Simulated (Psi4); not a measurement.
**GeH3F (fluorogermane): HF-D3(BJ)/6-311G (Cholesky decomposition)**

Aim: the vertical ionisation energy of GeH3F (fluorogermane) at HF-D3(BJ)/6-311G (Cholesky decomposition), from 2 runs. 

Program for the calculation: Psi4 1.11.

1 further run of the same task is left out (it didn't finish).

## 1. Starting point

The species is GeH3F (5 atoms), meant as a singlet with charge 0. SMILES: `[F][GeH3]`. The coordinates come from a PBE0-D4/def2-TZVP relaxation.

Bond lengths: F1–Ge2 1.742 Å, Ge2–H3 1.533 Å, Ge2–H4 1.533 Å, Ge2–H5 1.533 Å. Angles: F1–Ge2–H3 106.2°, F1–Ge2–H4 106.2°, F1–Ge2–H5 106.3°, H3–Ge2–H4 112.5°, H3–Ge2–H5 112.5°, H4–Ge2–H5 112.5°.

## 2. The energy at HF-D3(BJ)/6-311G (Cholesky decomposition)

Input file input.in:

```
memory 1600 mb

molecule geom {
  0 1
  F     -1.97759839     0.89629710     2.19623970
  Ge     0.12887932    -0.07861261    -0.13757206
  H      2.51522547    -0.96753978     1.24457363
  H     -1.18637006    -2.22609737    -1.57074035
  H      0.61434996     2.23667984    -1.81054660
  units bohr
  symmetry c1
}

set basis 6-311G
set scf_type cd

energy("hf-d3bj2b")
```

The run is started by

```console
$ psi4 input.in input.out -n 1
```

input.out:

```text
[...]
  Running in c1 symmetry.
[...]
  Nuclear repulsion =  126.699030089755894
[...]
  Multiplicity = 1
[...]
  Nalpha       = 22
  Nbeta        = 22
[...]
    Number of basis functions: 61
[...]
   @RHF iter   1: -2175.26865715046370   -2.95705e+00   4.74198e-02 DIIS/ADIIS
[...]
   @RHF iter   8: -2176.53776519876874   -2.86424e-07   9.72878e-07 DIIS
[...]
    Orbital Energies [Eh]
    ---------------------
    Doubly Occupied:
       1A   -405.280368     2A    -52.185951     3A    -46.275018
       4A    -46.274438     5A    -46.274435     6A    -26.236466
       7A     -7.232209     8A     -5.210662     9A     -5.208154
      10A     -5.208128    11A     -1.694584    12A     -1.680214
      13A     -1.680157    14A     -1.675750    15A     -1.675734
      16A     -1.518556    17A     -0.766572    18A     -0.619876
      19A     -0.619866    20A     -0.596315    21A     -0.490436
      22A     -0.490403
[...]
  @RHF Final Energy: -2176.53776519876874
   => Energetics <=
    Nuclear Repulsion Energy =            126.6990300897558939
    One-Electron Energy =               -3288.6475880018042517
    Two-Electron Energy =                 985.4295944100135785
    Total Energy =                      -2176.5377651987682839
[...]
 Multipole Moments:
 ------------------------------------------------------------------------------------
     Multipole            Electronic (a.u.)      Nuclear  (a.u.)        Total (a.u.)
 ------------------------------------------------------------------------------------
 L = 1.  Multiply by 2.5417464519 to convert [e a0] to [Debye]
 Dipole X            :          0.5335623            0.2320869            0.7656492
 Dipole Y            :         -0.2463087           -0.1077987           -0.3541073
 Dipole Z            :         -0.5917504           -0.2568343           -0.8485848
 Magnitude           :                                                    1.1965395
[...]
```

It took 4.2 s on 1 thread of Intel Xeon Platinum 8259CL at 2.50GHz (Skylake/Cascade Lake), shared host; peak memory 0.21 GiB.

## 3. The doublet cation at the same level

Input file fgeh3.in:

```
memory 1600 MB

molecule {
  1 2
  F     -1.046500     0.474300     1.162200
  Ge     0.068200    -0.041600    -0.072800
  H      1.331000    -0.512000     0.658600
  H     -0.627800    -1.178000    -0.831200
  H      0.325100     1.183600    -0.958100
  symmetry c1
}

set globals {
  basis 6-311G
  reference uhf
  scf_type cd
}

energy('hf-d3bj2b')
```

The run is started by

```console
$ psi4 -i fgeh3.in -o fgeh3.out -n 1
```

fgeh3.out:

```text
[...]
  Running in c1 symmetry.
[...]
  Nuclear repulsion =  126.699029936138061
[...]
  Multiplicity = 2
[...]
  Nalpha       = 22
  Nbeta        = 21
[...]
    Number of basis functions: 61
[...]
   @UHF iter   1: -2174.92359790501769   -2.61199e+00   4.64370e-02 DIIS/ADIIS
[...]
   @UHF iter  36: -2176.08150489704167   -2.81404e-07   7.62888e-07 DIIS
[...]
   @S^2 Observed:                8.157558048E-01
[...]
    Orbital Energies [Eh]
    ---------------------
    Alpha Occupied:
       1A   -405.589965     2A    -52.495613     3A    -46.586333
       4A    -46.583811     5A    -46.582968     6A    -26.502668
       7A     -7.541041     8A     -5.524139     9A     -5.515928
      10A     -5.513034    11A     -2.000419    12A     -1.993645
      13A     -1.987002    14A     -1.985533    15A     -1.981661
      16A     -1.778581    17A     -1.085076    18A     -0.918715
      19A     -0.880224    20A     -0.857681    21A     -0.845810
      22A     -0.762485
    Alpha Virtual:
      23A     -0.133923    24A     -0.108276    25A     -0.078367
[...]
  @UHF Final Energy: -2176.08150489704167
   => Energetics <=
    Nuclear Repulsion Energy =            126.6990299361380607
    One-Electron Energy =               -3275.6371997305877812
    Two-Electron Energy =                 972.8754665941277153
    Total Energy =                      -2176.0815048970416683
  UHF NO Occupations:
  HONO-2 :   20  A 1.9986254
  HONO-1 :   21  A 1.9686082
[...]
 Multipole Moments:
 ------------------------------------------------------------------------------------
     Multipole            Electronic (a.u.)      Nuclear  (a.u.)        Total (a.u.)
 ------------------------------------------------------------------------------------
 L = 1.  Multiply by 2.5417464519 to convert [e a0] to [Debye]
 Dipole X            :          1.1072380            0.2320869            1.3393248
 Dipole Y            :         -0.9942734           -0.1077987           -1.1020721
 Dipole Z            :         -0.9859104           -0.2568343           -1.2427447
 Magnitude           :                                                    2.1337217
[...]
```

Wall time 5.4 s (1 thread of Intel Xeon Platinum 8259CL at 2.50GHz (Skylake/Cascade Lake), shared host); peak memory 0.22 GiB.

## 4. Outcome

At HF-D3(BJ)/6-311G (Cholesky decomposition):

| quantity | value |
| --- | --- |
| singlet GeH3F: total energy | -2176.53777 Eh |
| singlet GeH3F: dipole moment | 3.04 D |
| singlet GeH3F: HOMO energy | -13.34 eV |
| singlet GeH3F: LUMO energy | 2.57 eV |
| singlet GeH3F: HOMO–LUMO gap | 15.91 eV |
| singlet GeH3F: dispersion energy | -49.36 kJ/mol |
| doublet cation: total energy | -2176.08150 Eh |
| doublet cation: HOMO energy (highest over α and β) | -19.74 eV |
| doublet cation: LUMO energy (lowest over α and β) | -11.52 eV |
| doublet cation: dispersion energy | -49.36 kJ/mol |
| doublet cation: ⟨S²⟩ | 0.816 |
| vertical ionisation energy (to the doublet cation) | 12.415 eV |

**Reading.** The vertical ionisation energy comes to 12.42 eV (286 kcal/mol). The negative HOMO energy of the first species, 13.34 eV, lies 0.93 eV above that difference.
